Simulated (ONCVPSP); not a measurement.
# Pseudopotential generation for arsenic: ONCV, PBE

Do these settings give a usable potential? It is generated, then checked for transferability, scattering, ghosts and hardness.

Program: ONCVPSP 4.0.1.1 (patched build). Reference atom: PBE, scalar-relativistic, spherical and spin-unpolarised. All values are calculated.

### 1 Starting point

Typed settings, in words:

```json
{
 "element": "arsenic (As, Z = 33)",
 "type": "optimised norm-conserving Vanderbilt (ONCV)",
 "frozen core": "[Ne]",
 "valence charge": "23",
 "reference configuration": "3s2 3p6 3d10 4s2 4p3",
 "partial waves": "3s+4s: rc 1.15 bohr, ncon 3, nbas 7, qcut 11.8 1/bohr, 2 projectors; 3p+4p: rc 0.85 bohr, ncon 5, nbas 8, qcut 18.9 1/bohr, 2 projectors; 3d: rc 0.65 bohr, ncon 4, nbas 9, qcut 22 1/bohr, 2 projectors, debl 2.5 Ha",
 "local potential": "polynomial inside 0.55 bohr (lpopt 3, dvloc0 2 Ha)",
 "core correction": "polynomial model core, fcfact 0.2"
}
```

### 2 Generation

The input, As.dat:

```
# ATOM AND REFERENCE CONFIGURATION
# atsym  z   nc   nv     iexc    psfile
  As 33.00    3    5        4      upf
#
#   n    l    f
    1    0    2.00
    2    0    2.00
    2    1    6.00
    3    0    2.00
    3    1    6.00
    3    2   10.00
    4    0    2.00
    4    1    3.00
#
# PSEUDOPOTENTIAL AND OPTIMIZATION
# lmax
    2
#
#   l,   rc,      ep,       ncon, nbas, qcut
    0    1.15    0.00    3    7   11.80
    1    0.85    0.00    5    8   18.90
    2    0.65    0.00    4    9   22.00
#
# LOCAL POTENTIAL
# lloc, lpopt,  rc(5),   dvloc0
    4    3    0.55    2.00
#
# VANDERBILT-KLEINMAN-BYLANDER PROJECTORs
# l, nproj, debl
    0    2    0.90
    1    2    3.10
    2    2    2.50
#
# MODEL CORE CHARGE
# icmod, fcfact, rcfact
    1    0.20    0.00
#
# LOG DERIVATIVE ANALYSIS
# epsh1, epsh2, depsh
   -8.00    5.00    0.04
#
# OUTPUT GRID
# rlmax, drl
    6.00    0.01
#
# TEST CONFIGURATIONS
# ncnf
    4
# nvcnf
#   n    l    f
    5
    3    0    2.00
    3    1    6.00
    3    2   10.00
    4    0    2.00
    4    1    2.00
#
    5
    3    0    2.00
    3    1    6.00
    3    2   10.00
    4    0    2.00
    4    1    1.00
#
    5
    3    0    2.00
    3    1    6.00
    3    2   10.00
    4    0    2.00
    4    1    0.00
#
    5
    3    0    2.00
    3    1    6.00
    3    2   10.00
    4    0    2.00
    4    1    2.50
#
```

Run with:

```bash
$ oncvpsp.x < As.dat > As.out
```

Output in As.out (without the consistency checks and plot data):

```text
ONCVPSP  (Optimized Norm-Conservinng Vanderbilt PSeudopotential)
scalar-relativistic version 4.0.1.1, modified

#   n    l    f        energy (Ha)
    1    0    2.00    -4.3068475E+02
    2    0    2.00    -5.4637418E+01
    2    1    6.00    -4.7908348E+01
    3    0    2.00    -6.9936029E+00
    3    1    6.00    -4.9125576E+00
    3    2   10.00    -1.4936966E+00
    4    0    2.00    -5.3265325E-01
    4    1    3.00    -1.9091332E-01

Reference configufation results
  iterations    23
  all-electron total energy (Ha)   -2.26080651D+03

Begin loop to  construct optimized pseudo wave functions
and semi-local pseudopoentials for all angular momenta

Calculating optimized projector #   1

 for l=   0

    Fraction of norm inside rc  0.980157
    Optimizing pswf for qcut=  11.80 a_B^-1,  ecut=  69.63 Ha
    Residual kinetic energy error=  2.36D-07 Ha

    Energy error per electron        Cutoff
         Ha          eV             Ha
         0.01000     0.27211       18.12
         0.00100     0.02721       37.31
         0.00010     0.00272       49.44
         0.00001     0.00027       57.58

Calculating optimized projector #   2

 for l=   0

    Fraction of norm inside rc  0.104076
    Optimizing pswf for qcut=  11.80 a_B^-1,  ecut=  69.63 Ha
    Residual kinetic energy error=  3.06D-07 Ha

    Energy error per electron        Cutoff
         Ha          eV             Ha
         0.01000     0.27211       15.32
         0.00100     0.02721       37.08
         0.00010     0.00272       50.28
         0.00001     0.00027       58.95

Calculating optimized projector #   1

 for l=   1

    Fraction of norm inside rc  0.838243
    Optimizing pswf for qcut=  18.92 a_B^-1,  ecut= 178.93 Ha
    Residual kinetic energy error=  9.14D-07 Ha

    Energy error per electron        Cutoff
         Ha          eV             Ha
         0.01000     0.27211       51.80
         0.00100     0.02721      115.10
         0.00010     0.00272      141.13
         0.00001     0.00027      160.17

Calculating optimized projector #   2

 for l=   1

    Fraction of norm inside rc  0.025031
    Optimizing pswf for qcut=  18.92 a_B^-1,  ecut= 178.93 Ha
    Residual kinetic energy error=  9.54D-08 Ha

    Energy error per electron        Cutoff
         Ha          eV             Ha
         0.01000     0.27211       35.70
         0.00100     0.02721       50.46
         0.00010     0.00272      113.79
         0.00001     0.00027      141.77

   Wellstate for l =  2  n =  4
     eigenvalue =   1.0063
     asymptotic potential =   1.5063
     half-point radius =  2.4322

Calculating optimized projector #   1

 for l=   2

    Fraction of norm inside rc  0.558564
    Optimizing pswf for qcut=  21.99 a_B^-1,  ecut= 241.67 Ha
    Residual kinetic energy error=  2.85D-05 Ha

    Energy error per electron        Cutoff
         Ha          eV             Ha
         0.01000     0.27211      172.19
         0.00100     0.02721      203.46
         0.00010     0.00272      226.63
         0.00001     0.00027      416.76

Calculating optimized projector #   2

 for l=   2

    Fraction of norm inside rc  0.055009
    Optimizing pswf for qcut=  21.99 a_B^-1,  ecut= 241.67 Ha
    Residual kinetic energy error=  5.78D-06 Ha

    Energy error per electron        Cutoff
         Ha          eV             Ha
         0.01000     0.27211      143.81
         0.00100     0.02721      183.09
         0.00010     0.00272      212.81
         0.00001     0.00027      236.24

Construct Vanderbilt / Kleinmman-Bylander projectors

B matrix Hermiticity error, ll=   0
   1   2    1.3062E-03

  Orthonormal projector coefficients  2.2425E+01  3.9086E+00

B matrix Hermiticity error, ll=   1
   1   2    7.0157E-04

  Orthonormal projector coefficients  1.4448E+01  2.4290E+00

B matrix Hermiticity error, ll=   2
   1   2    4.7086E-04

  Orthonormal projector coefficients -3.1799E+01 -6.9508E+00

Model core correction analysis
  based on d2Exc/dn_idn_j

d2excae - all-electron derivatives

   -4.784357D-02   -4.488417D-02   -3.640390D-02   -2.484907D-03
   -1.302354D-03
   -4.491055D-02   -4.373973D-02   -3.587004D-02   -2.444181D-03
   -1.298695D-03
   -3.654364D-02   -3.600433D-02   -3.498962D-02   -2.352617D-03
   -1.134587D-03
   -2.991782D-03   -3.084610D-03   -3.164989D-03   -7.270657D-04
   -2.192494D-04
   -1.530618D-03   -1.591099D-03   -1.521669D-03   -2.965310D-04
   -1.038461D-04

d2excps - pseudofunction derivatives with no core correction

   -5.681953D-02   -4.459047D-02   -4.126199D-02   -3.672988D-03
   -1.479254D-03
   -4.461728D-02   -4.440726D-02   -3.996307D-02   -2.362608D-03
   -1.331076D-03
   -4.140262D-02   -4.009723D-02   -3.803002D-02   -2.663777D-03
   -1.338580D-03
   -4.179356D-03   -3.002972D-03   -3.476111D-03   -8.436879D-04
   -2.256895D-04
   -1.707472D-03   -1.623410D-03   -1.725596D-03   -3.030069D-04
   -1.061056D-04

rms 2nd derivative error    2.640724E-03

Polynomial model core charge

d2excps - pseudofunction derivatives with core correction

   -4.274627D-02   -4.183002D-02   -3.816836D-02   -2.282742D-03
   -1.295433D-03
   -4.185616D-02   -4.363231D-02   -3.867925D-02   -2.080957D-03
   -1.270112D-03
   -3.830778D-02   -3.881345D-02   -3.614011D-02   -2.363286D-03
   -1.251584D-03
   -2.789499D-03   -2.721319D-03   -3.175613D-03   -7.072677D-04
   -2.075860D-04
   -1.523607D-03   -1.562446D-03   -1.638594D-03   -2.849030D-04
   -1.018775D-04

rms 2nd derivative error    1.653588E-03

Pseudoatom total energy -333.018047

Diagnostic tests using Vanderbilt-Kleinman-Bylander pseudopotentials
  1 or more projectors used as specified by nproj input data

   l    rcore       rmatch      e in        delta e   norm test  slope test

   0   1.1536175   1.1886438  -6.9936029   0.0000159   1.0003493   1.0003049
   0   1.1536175   1.1886438  -0.5326533   0.0000149   1.0000586   1.0000299

   1   0.8502856   0.8761021  -4.9125576   0.0000062   1.0002900   1.0003438
   1   0.8502856   0.8761021  -0.1909133   0.0000287   1.0002402   1.0001732

   2   0.6535122   0.6733542  -1.4936966  -0.0000189   1.0002748   1.0002554
   2   0.6535122   0.6733542   1.0063034  -0.0001063   1.0006169   1.0006169

 Testing for bound ghosts
   n   l    E NL Schr. Eq   E Basis Diag.   E Cutoff

   1   0       -6.993587       -6.993570    143.52
   2   0       -0.532638       -0.461509    143.52

   2   1       -4.912551       -4.912381    419.44
   3   1       -0.190885        0.463490    419.44

   3   2       -1.493715       -1.454937   1036.51

 Testing for highly-localized positive-energy ghosts
       l    <radius>/rc     E Basis Diag.   E Cutoff

Test configuration 0

   n   l     f        eae           eps        diff
   1   0  2.0000 -430.68474654
   2   0  2.0000  -54.63741766
   2   1  6.0000  -47.90834793
   3   0  2.0000   -6.99360286   -6.99358700    1.59D-05
   3   1  6.0000   -4.91255763   -4.91255145    6.18D-06
   3   2 10.0000   -1.49369658   -1.49371548   -1.89D-05
   4   0  2.0000   -0.53265325   -0.53263839    1.49D-05
   4   1  3.0000   -0.19091332   -0.19088459    2.87D-05

    Total energies and differences
      AE_ref= -2.26080651D+03  AE_tst= -2.26080651D+03  dif=  0.00D+00
      PS_ref= -3.33018047D+02  PS_tst= -3.33018047D+02  dif=  3.98D-13
      PSP excitation error= -3.98D-13

Test configuration 1

   n   l     f        eae           eps        diff
   1   0  2.0000 -431.04793338
   2   0  2.0000  -54.99773572
   2   1  6.0000  -48.26903610
   3   0  2.0000   -7.35274464   -7.35257384    1.71D-04
   3   1  6.0000   -5.27167127   -5.27156348    1.08D-04
   3   2 10.0000   -1.85213267   -1.85210766    2.50D-05
   4   0  2.0000   -0.85830378   -0.85826636    3.74D-05
   4   1  2.0000   -0.49022998   -0.49018099    4.90D-05

    Total energies and differences
      AE_ref= -2.26080651D+03  AE_tst= -2.26047028D+03  dif=  3.36D-01
      PS_ref= -3.33018047D+02  PS_tst= -3.32681809D+02  dif=  3.36D-01
      PSP excitation error= -9.90D-06

Test configuration 2

   n   l     f        eae           eps        diff
   1   0  2.0000 -431.48242963
   2   0  2.0000  -55.42607330
   2   1  6.0000  -48.69813149
   3   0  2.0000   -7.77848885   -7.77812217    3.67D-04
   3   1  6.0000   -5.69728781   -5.69699708    2.91D-04
   3   2 10.0000   -2.27619489   -2.27612933    6.56D-05
   4   0  2.0000   -1.22918273   -1.22911568    6.71D-05
   4   1  1.0000   -0.83306953   -0.83299060    7.89D-05

    Total energies and differences
      AE_ref= -2.26080651D+03  AE_tst= -2.25981179D+03  dif=  9.95D-01
      PS_ref= -3.33018047D+02  PS_tst= -3.32023288D+02  dif=  9.95D-01
      PSP excitation error= -4.26D-05

Test configuration 3

   n   l     f        eae           eps        diff
   1   0  2.0000 -431.97662462
   2   0  2.0000  -55.91023323
   2   1  6.0000  -49.18349980
   3   0  2.0000   -8.25834629   -8.25773968    6.07D-04
   3   1  6.0000   -6.17686237   -6.17628390    5.78D-04
   3   2 10.0000   -2.75313011   -2.75302214    1.08D-04
   4   0  2.0000   -1.63281311   -1.63270055    1.13D-04

    Total energies and differences
      AE_ref= -2.26080651D+03  AE_tst= -2.25879371D+03  dif=  2.01D+00
      PS_ref= -3.33018047D+02  PS_tst= -3.31005161D+02  dif=  2.01D+00
      PSP excitation error= -8.90D-05

Test configuration 4

   n   l     f        eae           eps        diff
   1   0  2.0000 -430.85633813
   2   0  2.0000  -54.80794436
   2   1  6.0000  -48.07901569
   3   0  2.0000   -7.16369622   -7.16360863    8.76D-05
   3   1  6.0000   -5.08264641   -5.08259818    4.82D-05
   3   2 10.0000   -1.66354322   -1.66353964    3.58D-06
   4   0  2.0000   -0.68870543   -0.68867967    2.58D-05
   4   1  2.5000   -0.33413895   -0.33410064    3.83D-05

    Total energies and differences
      AE_ref= -2.26080651D+03  AE_tst= -2.26067586D+03  dif=  1.31D-01
      PS_ref= -3.33018047D+02  PS_tst= -3.32887394D+02  dif=  1.31D-01
      PSP excitation error= -2.16D-06
```

It took 6.6 s on 1 thread of Neoverse-N1, shared host.

All-electron and pseudo partial waves u(r) = r·R(r), from the program's wave files:

```
r (bohr)   3d AE   3d PS    3s AE   3s PS
   0.057  0.0541  0.0178   0.0296  0.2347
   0.115  0.2523  0.1279  -0.7119  0.4654
   0.172  0.5120  0.3559  -0.6765  0.6762
   0.230  0.7628  0.6600  -0.1811  0.8675
   0.288  0.9605  0.9459   0.4077  1.0283
   0.345  1.0940  1.1390   0.8891  1.1520
   0.402  1.1712  1.2282   1.2154  1.2380
   0.460  1.2018  1.2393   1.3942  1.2859
   0.518  1.1956  1.2092   1.4490  1.2943
   0.575  1.1643  1.1660   1.4180  1.2674
   0.632  1.1163  1.1160   1.3334  1.2106
   0.690  1.0569  1.0567   1.2165  1.1286
   0.747  0.9929  0.9926   1.0882  1.0316
   0.805  0.9253  0.9250   0.9557  0.9233
   0.862  0.8588  0.8586   0.8307  0.8142
   0.920  0.7926  0.7924   0.7129  0.7058
   0.977  0.7302  0.7300   0.6084  0.6060
   1.035  0.6698  0.6696   0.5143  0.5137
   1.092  0.6140  0.6138   0.4337  0.4335
   1.150  0.5609  0.5608   0.3629  0.3627
   1.208  0.5117  0.5116   0.3024  0.3023
   1.265  0.4670  0.4669   0.2519  0.2518
   1.322  0.4258  0.4257   0.2093  0.2092
   1.380  0.3873  0.3872   0.1729  0.1728
   1.438  0.3520  0.3519   0.1425  0.1425
   1.495  0.3203  0.3203   0.1177  0.1176
```

Densities times 4π (e/bohr³); a dash where the program caps the true core:

```
r (bohr)  pseudo valence  true core  model core
   0.057           41.41          –       883.7
   0.172           101.3          –       612.7
   0.288           185.5      162.3       154.2
   0.402             170      15.48       15.48
   0.518           110.3      1.297       1.297
   0.632           63.63     0.1108      0.1108
   0.747           34.13   0.009263    0.009263
   0.862           17.94  0.0007835   0.0007835
   0.977           9.657  6.682e-05   6.682e-05
   1.092           5.545  5.843e-06   5.843e-06
   1.208           3.465  5.151e-07   5.151e-07
   1.322           2.394  6.138e-08   6.138e-08
   1.438           1.776          0           0
```

### 3 Transferability, from the output's test configurations

Excitation and ionisation energies from 3s2 3p6 3d10 4s2 4p3, with the error of the potential.

```tsv
valence configuration	charge	ΔE all-electron (eV)	error AE − PS (meV)
3s2 3p6 3d10 4s2 4p2	+1	9.149	-0.3
3s2 3p6 3d10 4s2 4p1	+2	27.068	-1.2
3s2 3p6 3d10 4s2 4p0	+3	54.771	-2.4
3s2 3p6 3d10 4s2 4p2.5	+0.5	3.555	-0.1
```

### 4 Does it scatter like the atom?

Taken from the files of the generation run. The phase is arctan(r·R′/R) of the radial function R, unwrapped, with energies in Ha. A pole is an energy at which the radial function vanishes at the test radius. The pseudo phase is shifted by a multiple of π to meet the all-electron one at the reference energy. Levels narrower than the energy grid can be missing from the poles. The last column is the largest difference on the grid between −0.5 and +0.5 Ha.

| channel | radius (bohr) | reference (Ha) | poles AE | poles PS | window around the reference with phases within 0.05 rad (Ha) | largest difference near zero (rad) |
| --- | --- | --- | --- | --- | --- | --- |
| s | 1.17 | -0.53 | -6.60 | -6.60 | the whole range | 0.000 |
| p | 0.86 | -0.19 | -2.03 | -2.03 | the whole range | 0.000 |
| d | 0.66 | -1.49 | none | none | the whole range | 0.000 |

Phases (rad) along the scan:

```
E (Ha)    s AE    s PS    d AE    d PS
 -7.96   0.768   0.768   0.671   0.671
 -7.24  -1.036  -1.036   0.553   0.553
 -6.52  -1.597  -1.597   0.404   0.404
 -5.80  -1.734  -1.734   0.216   0.216
 -5.08  -1.811  -1.811  -0.006  -0.006
 -4.36  -1.874  -1.874  -0.251  -0.251
 -3.64  -1.938  -1.939  -0.491  -0.491
 -2.92  -2.015  -2.015  -0.705  -0.705
 -2.20  -2.117  -2.117  -0.881  -0.881
 -1.48  -2.265  -2.265  -1.022  -1.022
 -0.76  -2.497  -2.497  -1.133  -1.133
 -0.04  -2.867  -2.867  -1.223  -1.223
  0.68  -3.359  -3.359  -1.296  -1.296
  1.40  -3.797  -3.798  -1.357  -1.357
  2.12  -4.085  -4.087  -1.408  -1.408
  2.84  -4.263  -4.265  -1.452  -1.452
  3.56  -4.378  -4.381  -1.491  -1.491
  4.28  -4.458  -4.461  -1.526  -1.526
  5.00  -4.517  -4.520  -1.558  -1.558
```

### 5 Plane-wave cutoff and ghosts

From the same output: the cutoffs (Ha) at which the residual kinetic energy of the hardest occupied pseudo-wave falls to 1 and 0.1 mHa per electron are 203 Ha and 227 Ha.

The program's own ghost test: no bound ghost flagged; no localised positive-energy state flagged.

Cutoff (Ha) at which the first wave of each channel reaches a given error (Ha per electron):

```
  error     s      p      d
1.0e-02  18.1   51.8  172.2
3.2e-03  21.5   95.8  189.3
1.0e-03  37.3  115.1  203.5
3.2e-04  44.1  129.1  215.8
1.0e-04  49.4  141.1  226.6
3.2e-05  53.8  151.4  240.4
1.0e-05  57.6  160.2  416.8
```

### 6 Results

```
                                                quantity                               value
  cutoffs for 1 and 0.1 mHa per electron, occupied waves                   203 Ha and 227 Ha
                                            bound ghosts                          none found
                                          GHOST(+) flags                  none at low energy
                            largest test error (AE − PS)  -2.4 meV, for 3s2 3p6 3d10 4s2 4p0
largest phase difference near zero energy, channels read                           0.000 rad
 rms error of d²Exc/dn², without and with the model core                   2.64 and 1.65 mHa
```

By total energies transferability is very good: the largest error is 2.4 meV on 54.8 eV, for 3s2 3p6 3d10 4s2 4p0. By its cutoff, 203 Ha for the looser tolerance, it is very hard. At the looser tolerance the 3d wave is the slowest; 3p needs 115 Ha. No bound ghost shows below the valence levels. Near zero energy the phases of the channels with partial waves agree within 0.001 rad.
